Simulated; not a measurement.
# CH8FNSi: the cost of one run

Computed with an electronic-structure code, Gaussian basis. Level: PBE0-D4, def2-SVP first, then def2-TZVP.

152 further runs of the same task are left out: 152 set aside as unsound or not needed.

## Step 1: Where the work starts

The guess: 12 atoms, charge 0, spin multiplicity 1.

Atoms are counted from 1 here; the program's logs count them from 0.

Bond lengths: Si1–H3 1.452 Å, Si1–H4 1.452 Å, Si1–C5 1.907 Å, Si1–N7 1.835 Å, C5–H8 1.085 Å, C5–H9 1.087 Å, C5–H10 1.087 Å, H6–N7 1.194 Å, N7–H11 1.011 Å, N7–H12 1.011 Å. Angles: H3–Si1–H4 122.4°, H3–Si1–C5 108.9°, H3–Si1–N7 105.5°, H4–Si1–C5 108.9°, H4–Si1–N7 105.5°, C5–Si1–N7 104.0°, Si1–C5–H8 110.5°, Si1–C5–H9 112.2°, Si1–C5–H10 112.2°, H8–C5–H9 107.1°, H8–C5–H10 107.1°, H9–C5–H10 107.4°, Si1–N7–H6 88.5°, Si1–N7–H11 116.3°, Si1–N7–H12 116.3°, H6–N7–H11 112.8°, H6–N7–H12 112.9°, H11–N7–H12 108.8°.

Geometry (Å):

```mol
CH8FNSi
  3D, bonds by distance, orders not assigned

 12 10  0  0  0  0  0  0  0  0999 V2000
   -0.5583   -0.3198    0.1550 Si  0  0
    0.2984   -2.6234    0.3923 F   0  0
   -1.2182   -1.0486   -0.9133 H   0  0
   -0.7723   -0.6304    1.5571 H   0  0
   -0.8291    1.5491   -0.1123 C   0  0
    1.0909   -1.7172    0.0950 H   0  0
    1.2396   -0.5543   -0.1306 N   0  0
   -1.8737    1.8064    0.0289 H   0  0
   -0.2542    2.1513    0.5869 H   0  0
   -0.5550    1.8644   -1.1160 H   0  0
    1.5708   -0.3758   -1.0695 H   0  0
    1.8612   -0.1017    0.5265 H   0  0
  1  3  8  0
  1  4  8  0
  1  5  8  0
  1  7  8  0
  5  8  8  0
  5  9  8  0
  5 10  8  0
  6  7  8  0
  7 11  8  0
  7 12  8  0
M  END
```

Distances that are to change: Si1–N7 1.84 Å, F2–H6 1.24 Å, Si1–F2 2.47 Å, H6–N7 1.19 Å.

## Step 2: Constrained relaxation of the guess

Input file hold/in.yaml:

```yaml
crystal:
  periodic: [false, false, false]
  atoms:
    - {symbol: Si, position_ang: [-0.558300, -0.319800, 0.155000]}
    - {symbol: F, position_ang: [0.298400, -2.623400, 0.392300]}
    - {symbol: H, position_ang: [-1.218200, -1.048600, -0.913300]}
    - {symbol: H, position_ang: [-0.772300, -0.630400, 1.557100]}
    - {symbol: C, position_ang: [-0.829100, 1.549100, -0.112300]}
    - {symbol: H, position_ang: [1.090900, -1.717200, 0.095000]}
    - {symbol: N, position_ang: [1.239600, -0.554300, -0.130600]}
    - {symbol: H, position_ang: [-1.873700, 1.806400, 0.028900]}
    - {symbol: H, position_ang: [-0.254200, 2.151300, 0.586900]}
    - {symbol: H, position_ang: [-0.555000, 1.864400, -1.116000]}
    - {symbol: H, position_ang: [1.570800, -0.375800, -1.069500]}
    - {symbol: H, position_ang: [1.861200, -0.101700, 0.526500]}
basis:
  gaussian: {orbitals: def2-SVP}
hamiltonian: {xc: pbe0, dispersion: d4}
relax: {f_tol: 0.04, max_steps: 150, escape_saddle: false, constraints: [{distance: [0, 6]}, {distance: [1, 5]}, {distance: [0, 1]}, {distance: [5, 6]}]}
```

Started as:

```sh
dft run in.yaml --threads 4 --pin off --events-out ev --progress --plain --max-ram 9574MiB
```

**Question.** How long does this run take on 4 threads of AMD EPYC, shared host, and how much memory does it need?

About 27 s, with a peak of 0.21 GiB.
